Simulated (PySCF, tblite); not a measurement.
# C₆H₁₀BPS: geometry, infrared bands and NMR shifts

Aim: predict the infrared bands and NMR shifts of C₆H₁₀BPS (`CB(C)Pc1ccsc1`).

The runs use tblite 0.8.0 and PySCF 2.14.0, with density-fitted response routines of our own; the level of theory stands in each step. All values are computed, except where a source is named. Atoms are numbered from 0 throughout.

## 1. Starting geometry

19 atoms, charge 0, multiplicity 1; geometry from: force field or distance geometry start.

Bonds of the start (Å): C0–B1 1.58, B1–C2 1.59, B1–P3 1.94, P3–C4 1.83, C4–C5 1.40, C5–C6 1.39, C6–S7 1.67, S7–C8 1.68, C8–C4 1.40, C0–H9 1.10, C0–H10 1.11, C0–H11 1.12, C2–H12 1.11, C2–H13 1.11, C2–H14 1.12, P3–H15 1.44, C5–H16 1.09, C6–H17 1.07, C8–H18 1.08.

## 2. Optimising the geometry with GFN2-xTB

What the job is given:

```
{"job": {"kind": "relax", "xc": "GFN2-xTB", "basis": "xTB"}, "charge": 0, "multiplicity": 1}
C     -2.202200    -0.556500    -1.078700
B     -1.434000    -0.151700     0.238500
C     -1.611500     1.283700     0.888700
P     -0.139300    -1.371600     1.002700
C      1.285400    -0.629900     0.135400
C      2.066800     0.385800     0.687500
C      3.074200     0.844800    -0.159000
S      2.973800    -0.011100    -1.593100
C      1.660900    -0.976600    -1.165600
H     -1.485900    -0.761400    -1.883700
H     -2.821300    -1.464300    -0.890800
H     -2.883700     0.270800    -1.390300
H     -0.978900     1.399500     1.790100
H     -1.339900     2.059300     0.136100
H     -2.684300     1.431900     1.184200
H     -0.372300    -2.427300     0.044900
H      1.912700     0.786400     1.687300
H      3.789900     1.612000     0.073800
H      1.179800    -1.714500    -1.785200
```

Run with:

```console
OMP_NUM_THREADS=1 python probes_run.py task.json out
```

The driver reads the jobs from task.json and runs them one after another.

Standard output:

```text
step      E/eV     max force
  0    -677.11524    2.557
  1    -677.33909    0.857
  2    -677.39455    0.466
  3    -677.42090    0.383
  4    -677.43483    0.268
  5    -677.44098    0.157
  6    -677.44441    0.139
  7    -677.44716    0.120
  8    -677.44901    0.097
  9    -677.45012    0.072
 10    -677.45085    0.070
 11    -677.45138    0.059
 12    -677.45173    0.044
 13    -677.45197    0.044
 14    -677.45222    0.055
 15    -677.45258    0.077
 16    -677.45308    0.079
 17    -677.45365    0.065
 18    -677.45411    0.053
 19    -677.45446    0.041
 20    -677.45479    0.052
 21    -677.45519    0.061
 22    -677.45567    0.059
 23    -677.45624    0.053
 24    -677.45691    0.058
 25    -677.45768    0.086
 26    -677.45854    0.087
 27    -677.45934    0.074
 28    -677.46001    0.064
 29    -677.46061    0.054
 30    -677.46122    0.067
 31    -677.46192    0.088
 32    -677.46283    0.106
 33    -677.46401    0.114
 34    -677.46549    0.115
 35    -677.46708    0.119
 36    -677.46848    0.127
 37    -677.46966    0.115
 38    -677.47082    0.080
 39    -677.47207    0.083
 40    -677.47337    0.101
 41    -677.47459    0.122
 42    -677.47572    0.104
 43    -677.47683    0.076
 44    -677.47790    0.080
 45    -677.47892    0.074
 46    -677.47978    0.080
 47    -677.48093    0.125
 48    -677.48216    0.127
 49    -677.48545    0.131
 50    -677.48676    0.131
 51    -677.48833    0.085
 52    -677.48916    0.054
 53    -677.48984    0.054
 54    -677.49038    0.057
 55    -677.49077    0.054
 56    -677.49105    0.031
 57    -677.49135    0.042
 58    -677.49172    0.048
 59    -677.49213    0.056
 60    -677.49251    0.046
 61    -677.49285    0.048
 62    -677.49324    0.051
 63    -677.49373    0.063
 64    -677.49434    0.072
 65    -677.49503    0.066
 66    -677.49588    0.066
 67    -677.49712    0.102
 68    -677.49923    0.140
 69    -677.50175    0.150
 70    -677.50423    0.133
 71    -677.50616    0.110
 72    -677.50807    0.098
 73    -677.50967    0.112
 74    -677.51253    0.103
 75    -677.51397    0.078
 76    -677.51458    0.047
 77    -677.51482    0.039
 78    -677.51506    0.035
 79    -677.51532    0.032
 80    -677.51549    0.029
 81    -677.51560    0.024
 82    -677.51570    0.020
 83    -677.51580    0.022
 84    -677.51592    0.027
 85    -677.51604    0.025
 86    -677.51616    0.028
 87    -677.51627    0.029
 88    -677.51642    0.027
 89    -677.51666    0.041
 90    -677.51698    0.046
 91    -677.51729    0.038
 92    -677.51754    0.033
 93    -677.51775    0.031
 94    -677.51799    0.032
 95    -677.51828    0.038
 96    -677.51861    0.040
 97    -677.51893    0.043
 98    -677.51930    0.061
 99    -677.51979    0.070
100    -677.52037    0.057
101    -677.52090    0.041
102    -677.52132    0.046
103    -677.52175    0.054
104    -677.52238    0.062
105    -677.52339    0.075
106    -677.52462    0.067
107    -677.52535    0.143
108    -677.52672    0.098
109    -677.52786    0.091
110    -677.52953    0.055
111    -677.53059    0.049
112    -677.53126    0.035
113    -677.53144    0.030
114    -677.53161    0.027
115    -677.53179    0.030
116    -677.53197    0.026
117    -677.53207    0.019
118    -677.53214    0.017
119    -677.53220    0.016
120    -677.53226    0.019
121    -677.53232    0.018
122    -677.53236    0.020
123    -677.53241    0.014
124    -677.53246    0.016
125    -677.53252    0.016
126    -677.53259    0.016
127    -677.53265    0.019
128    -677.53272    0.016
129    -677.53280    0.018
130    -677.53290    0.018
131    -677.53297    0.016
132    -677.53301    0.014
133    -677.53304    0.011
134    -677.53307    0.012
135    -677.53310    0.011
136    -677.53312    0.011
137    -677.53315    0.012
138    -677.53318    0.015
139    -677.53322    0.015
140    -677.53326    0.016
141    -677.53329    0.014
142    -677.53332    0.011
143    -677.53335    0.013
144    -677.53340    0.014
145    -677.53345    0.019
146    -677.53351    0.020
147    -677.53358    0.019
148    -677.53364    0.018
149    -677.53368    0.015
150    -677.53371    0.017
151    -677.53373    0.012
152    -677.53376    0.017
153    -677.53381    0.022
154    -677.53387    0.020
155    -677.53390    0.020
156    -677.53397    0.022
157    -677.53406    0.025
158    -677.53420    0.030
159    -677.53437    0.030
160    -677.53454    0.027
161    -677.53471    0.041
162    -677.53489    0.036
163    -677.53507    0.039
164    -677.53525    0.032
165    -677.53540    0.041
166    -677.53552    0.036
167    -677.53565    0.028
168    -677.53580    0.034
169    -677.53596    0.032
170    -677.53622    0.044
171    -677.53664    0.052
172    -677.53679    0.142
173    -677.53767    0.081
174    -677.53828    0.051
175    -677.53778    0.196
176    -677.53948    0.065
177    -677.54004    0.057
178    -677.53795    0.413
179    -677.54149    0.056
180    -677.54211    0.039
181    -677.53625    0.487
182    -677.54283    0.032
183    -677.54321    0.030
184    -677.54351    0.136
185    -677.54383    0.049
186    -677.54394    0.045
187    -677.54414    0.045
188    -677.54422    0.023
189    -677.54432    0.019
190    -677.54453    0.030
191    -677.54481    0.041
192    -677.54505    0.047
193    -677.54534    0.067
194    -677.54571    0.066
195    -677.54609    0.054
196    -677.54617    0.103
197    -677.54650    0.032
198    -677.54669    0.033
199    -677.54691    0.029
200    -677.54702    0.030
201    -677.54719    0.025
202    -677.54737    0.021
203    -677.54746    0.018
204    -677.54740    0.046
205    -677.54757    0.015
206    -677.54761    0.015
207    -677.54770    0.021
208    -677.54773    0.028
209    -677.54780    0.021
210    -677.54782    0.011
211    -677.54784    0.009
```

Relaxation path: (not every step is listed)

| step | energy from step 0 (eV) | largest force (eV/Å) |
| --- | --- | --- |
| 0 | 0.0000 | 2.5570 |
| 1 | -0.2239 | 0.8567 |
| 2 | -0.2793 | 0.4662 |
| 3 | -0.3057 | 0.3829 |
| 4 | -0.3196 | 0.2680 |
| 5 | -0.3257 | 0.1570 |
| 6 | -0.3292 | 0.1394 |
| 7 | -0.3319 | 0.1200 |
| 8 | -0.3338 | 0.0968 |
| 27 | -0.3441 | 0.0744 |
| 46 | -0.3645 | 0.0797 |
| 65 | -0.3798 | 0.0664 |
| 84 | -0.4007 | 0.0274 |
| 103 | -0.4065 | 0.0537 |
| 122 | -0.4171 | 0.0202 |
| 141 | -0.4180 | 0.0140 |
| 160 | -0.4193 | 0.0273 |
| 179 | -0.4262 | 0.0556 |
| 198 | -0.4315 | 0.0335 |
| 206 | -0.4324 | 0.0148 |
| 207 | -0.4325 | 0.0212 |
| 208 | -0.4325 | 0.0278 |
| 209 | -0.4326 | 0.0212 |
| 210 | -0.4326 | 0.0110 |
| 211 | -0.4326 | 0.0092 |

Close pairs (by a distance rule), those that changed most:

| bond | before (Å) | after (Å) | change (Å) |
| --- | --- | --- | --- |
| P3–H15 | 1.444 | 1.390 | -0.054 |
| C6–S7 | 1.673 | 1.721 | +0.048 |
| B1–P3 | 1.936 | 1.894 | -0.042 |
| C5–C6 | 1.394 | 1.354 | -0.040 |
| C4–C8 | 1.398 | 1.361 | -0.037 |
| S7–C8 | 1.685 | 1.721 | +0.036 |
| C2–H14 | 1.123 | 1.088 | -0.035 |
| C4–C5 | 1.395 | 1.423 | +0.027 |

The end geometry stands in the next job.

## 3. Infrared spectrum with GFN2-xTB

What the job is given:

```
{"job": {"kind": "ir", "xc": "GFN2-xTB", "basis": "xTB"}, "charge": 0, "multiplicity": 1}
C     -2.874785    -0.708477    -0.542890
B     -1.495817    -0.190892     0.017543
C     -1.295808     1.331552     0.369434
P     -0.153235    -1.464591     0.421130
C      1.379658    -0.608112    -0.035840
C      1.999643     0.372009     0.788128
C      3.152089     0.846402     0.260115
S      3.528287     0.106828    -1.247470
C      2.101955    -0.852482    -1.163164
H     -2.996973    -0.372583    -1.573846
H     -2.975934    -1.792782    -0.545134
H     -3.718555    -0.291612     0.006079
H     -1.242257     1.448969     1.452794
H     -0.357694     1.730382    -0.016917
H     -2.102447     1.970311     0.016588
H     -0.254360    -2.247253    -0.723249
H      1.592362     0.691842     1.731020
H      3.818290     1.584393     0.661472
H      1.885776    -1.544655    -1.953081
```

Standard output:

```text
mode    cm-1     km/mol
  1      43.2      0.13
  2      44.2      0.25
  3      66.8      0.46
  4      81.7      0.11
  5     101.4      2.04
  6     201.5      0.25
  7     219.7      2.45
  8     241.6      0.90
  9     267.4      1.97
 10     326.5      2.38
 11     399.5      0.09
 12     422.3      3.87
 13     526.5     14.06
 14     563.4      0.70
 15     613.9      0.53
 16     642.2     19.76
 17     720.4      0.90
 18     728.0      5.56
 19     751.6     12.12
 20     808.0      3.53
 21     826.2      8.48
 22     836.5      4.24
 23     843.3     20.74
 24     856.6     72.64
 25     865.3      0.88
 26     877.1     73.48
 27     898.2     13.20
 28    1067.9    221.98
 29    1076.1      1.96
 30    1091.9      6.72
 31    1138.3     99.98
 32    1161.1      6.29
 33    1335.7      0.59
 34    1383.3     42.37
 35    1388.9     13.14
 36    1438.6     42.88
 37    1479.0      2.08
 38    1481.3      0.77
 39    1486.4      2.66
 40    1491.9      0.80
 41    1529.1      2.89
 42    2299.4    128.08
 43    2987.8      1.40
 44    2990.5     37.11
 45    3007.5     10.59
 46    3010.7     39.59
 47    3019.8     15.32
 48    3031.7     41.00
 49    3122.1     11.45
 50    3154.3      5.48
 51    3158.9      9.75
```

The strongest bands and the atoms that carry them (share of the mass-weighted mode):

| cm⁻¹ | km/mol | atoms |
| --- | --- | --- |
| 857 | 72.6 | C8 47 %, S7 14 %, H18 11 % |
| 877 | 73.5 | H15 19 %, C5 10 % |
| 1068 | 222.0 | B1 49 %, H14 13 % |
| 1138 | 100.0 | B1 67 %, C2 10 %, C0 10 % |
| 1383 | 42.4 | H9 18 %, H11 16 %, H12 14 %, H13 13 % |
| 1439 | 42.9 | C4 36 %, C8 27 %, C5 19 %, C6 15 % |
| 2299 | 128.1 | H15 97 % |
| 3032 | 41.0 | H14 89 % |

## 4. Nuclear shieldings: PBE0/pcSseg-1

Settings changed since step 3:

```diff
@@ -1,2 +1,2 @@
-{"job": {"kind": "ir", "xc": "GFN2-xTB", "basis": "xTB"}, "charge": 0, "multiplicity": 1}
+{"job": {"kind": "nmr", "xc": "PBE0", "basis": "pcSseg-1"}, "charge": 0, "multiplicity": 1}
 C     -2.874785    -0.708477    -0.542890
```

Level: GIAO PBE0/pcSseg-1 NMR shielding, non-relativistic, gas phase.

Standard output:

```text
coarse grid: 17056 points
cycle   1  E = -998.2742935198  dE =  1.297e+00  |g| = 5.041e-01  |ddm| = 4.176e+00
cycle   2  E = -998.2382397878  dE =  3.605e-02  |g| = 6.172e-01  |ddm| = 1.101e+00
cycle   3  E = -998.3387786919  dE = -1.005e-01  |g| = 1.225e-01  |ddm| = 7.499e-01
cycle   4  E = -998.3426783978  dE = -3.900e-03  |g| = 3.739e-02  |ddm| = 1.818e-01
cycle   5  E = -998.3430209226  dE = -3.425e-04  |g| = 1.114e-02  |ddm| = 4.791e-02
cycle   6  E = -998.3430558908  dE = -3.497e-05  |g| = 2.616e-03  |ddm| = 1.662e-02
cycle   7  E = -998.3430574355  dE = -1.545e-06  |g| = 6.301e-04  |ddm| = 3.010e-03
final grid: 155848 points
cycle   8  E = -998.3966150344  dE = -3.865e-05  |g| = 1.046e-02  |ddm| = 4.147e-02
cycle   9  E = -998.3965858715  dE =  2.916e-05  |g| = 1.462e-02  |ddm| = 2.468e-02
cycle  10  E = -998.3966422665  dE = -5.639e-05  |g| = 2.096e-03  |ddm| = 1.729e-02
cycle  11  E = -998.3966434835  dE = -1.217e-06  |g| = 3.459e-04  |ddm| = 2.689e-03
cycle  12  E = -998.3966435121  dE = -2.858e-08  |g| = 1.188e-04  |ddm| = 4.675e-04
cycle  13  E = -998.3966435155  dE = -3.370e-09  |g| = 2.975e-05  |ddm| = 1.314e-04
cycle  14  E = -998.3966435157  dE = -2.178e-10  |g| = 7.258e-06  |ddm| = 3.861e-05
converged SCF energy = -998.3966435157

GIAO shielding tensors (ppm)
atom      isotropic    diamagn.    paramagn.     s11        s22        s33       span
  0 C      170.273     251.698     -81.425    149.948    176.301    184.570     34.622
  1 B        4.889     191.950    -187.061    -66.475    -40.715    121.855    188.330
  2 C      171.984     254.115     -82.131    151.054    180.901    183.997     32.944
  3 P      416.195     969.519    -553.324    340.600    405.151    502.833    162.233
  4 C       50.886     261.190    -210.304    -23.983     28.096    148.546    172.529
  5 C       51.790     250.486    -198.696    -32.938     42.620    145.688    178.626
  6 C       51.167     260.857    -209.690    -37.065     48.542    142.024    179.089
  7 S      264.585    1056.347    -791.762    115.070    286.871    391.814    276.745
  8 C       55.711     255.251    -199.541    -28.859     65.120    130.871    159.730
  9 H       30.690      30.063       0.626     27.607     28.465     35.998      8.391
 10 H       30.326      30.564      -0.238     26.133     30.521     34.325      8.193
 11 H       30.534      29.027       1.507     26.331     28.867     36.403     10.072
 12 H       30.734      31.765      -1.031     26.070     30.062     36.070     10.000
 13 H       30.552      33.668      -3.116     24.761     30.657     36.237     11.475
 14 H       30.630      31.283      -0.654     26.459     29.223     36.208      9.749
 15 H       27.125      32.996      -5.872     21.354     28.863     31.157      9.802
 16 H       24.478      32.733      -8.256     21.508     24.430     27.494      5.986
 17 H       24.423      30.437      -6.014     21.526     24.784     26.959      5.434
 18 H       24.886      32.398      -7.512     20.900     25.798     27.962      7.063
```

Run time: 40 s. Hardware: 1 thread of Arm Neoverse V1, shared host; peak memory 1 GiB.

Shifts follow as δ = σ(reference) − σ, with reference shieldings (ppm) from runs at the same level and on the same kind of geometry: 1H TMS 31.72, 13C TMS 186.9, 31P H3PO4 318.4, 11B BF3·OEt2 100.1, 33S CS2 504. The references are single molecules in the gas phase, so shifts against H2O, NH3, PH3, H3PO4 or CFCl3 are not on the usual liquid scales and can be off by tens of ppm. Atoms listed in one row are averaged.

| atoms | environment | σ (ppm) | δ (ppm) | δ scaled to CDCl3 |
| --- | --- | --- | --- | --- |
| C4 | substituted aromatic carbon | 50.9 | 136.0 | 130.9 |
| C6 | aromatic CH next to the ring sulfur | 51.2 | 135.8 | 126.2 |
| C5 | aromatic CH | 51.8 | 135.1 | 130.0 |
| C8 | aromatic CH next to the ring sulfur | 55.7 | 131.2 | 121.7 |
| C0, C2 | methyl carbon bonded to B | 171.1 | 15.8 | 13.5 |
| H17 | hydrogen on an aromatic CH next to the ring sulfur | 24.42 | 7.29 | 6.98 |
| H16 | hydrogen on an aromatic CH | 24.48 | 7.24 | 6.93 |
| H18 | hydrogen on an aromatic CH next to the ring sulfur | 24.89 | 6.83 | 6.55 |
| H15 | hydrogen on a phosphorus bonded to C, B | 27.12 | 4.59 | – |
| H9, H10, H11, H12, H13, H14 | hydrogen on a methyl carbon bonded to B | 30.58 | 1.14 | 1.18 |
| B1 | boron bonded to 2 C, P | 4.9 | 95.2 | – |
| P3 | phosphorus bonded to C, B, H | 416.2 | -97.8 | – |
| S7 | aromatic ring sulfur | 265 | 239 | – |

The scaled column applies a straight-line fit of computed shieldings to shifts measured in CDCl3, with any fitted terms for Cl, Br or S neighbours (root-mean-square error 0.16 ppm for H, 1.9 ppm for C).

The run also stored atomic charges by several schemes (e):

| atoms | Mulliken | IAO | Hirshfeld | ESP fit |
| --- | --- | --- | --- | --- |
| C0, C2 | -0.50 | -0.57 | -0.20 | -0.80 |
| B1 | 0.27 | 0.13 | 0.15 | 0.69 |
| P3 | 0.18 | 0.27 | 0.05 | -0.42 |
| C4 | -0.38 | -0.21 | -0.07 | 0.27 |
| C5 | -0.02 | -0.18 | -0.07 | -0.25 |
| C6 | -0.26 | -0.32 | -0.08 | -0.27 |
| S7 | 0.25 | 0.34 | 0.10 | 0.07 |
| C8 | -0.23 | -0.33 | -0.09 | -0.36 |

Mayer bond orders: C0–B1 1.06, B1–C2 1.07, B1–P3 1.08, P3–C4 0.95, C4–C5 1.24, C5–C6 1.60, C6–S7 1.18, S7–C8 1.17, C8–C4 1.56.

Ring of atoms C4, C5, C6, S7, C8: NICS(0) -12.3, NICS(1) -11.1, NICS(1)zz -26.8 ppm (means of both faces).

## 5. Outcome

| quantity | value |
| --- | --- |
| strongest single infrared mode (GFN2-xTB) | 1068 cm⁻¹, 222 km/mol |
| zero-point energy (GFN2-xTB) | 88.8 kcal/mol |
| 13C shifts against TMS (PBE0/pcSseg-1, means over atoms taken as alike) | 136.0, 135.8, 135.1, 131.2, 15.8 ppm |
| 1H shifts against TMS (PBE0/pcSseg-1, means over atoms taken as alike) | 7.29, 7.24, 6.83, 4.59, 1.14 ppm |
| 11B shifts against BF3·OEt2 (PBE0/pcSseg-1) | 95.2 ppm |
| 31P shifts against H3PO4 (PBE0/pcSseg-1) | -97.8 ppm |
| 33S shifts against CS2 (PBE0/pcSseg-1) | 239 ppm |

What this shows: Over 211 steps the energy fell by 0.433 eV; of the close pairs, P3–H15 changed most, 1.444 to 1.390 Å. All 51 modes are real, so the xTB geometry is a minimum. The strongest single mode, at 1068 cm⁻¹, is spread over many atoms; the largest shares are those of B1, H14. Unscaled tight-binding wavenumbers are off by several per cent, some by more. Its intensities can rank the bands wrongly. At PBE0/pcSseg-1: The widest tensor belongs to S7: span 277 ppm, with a paramagnetic part of -792 ppm. NICS(1)zz of -27 ppm above the planar ring from C4 marks a diatropic (aromatic) ring current.
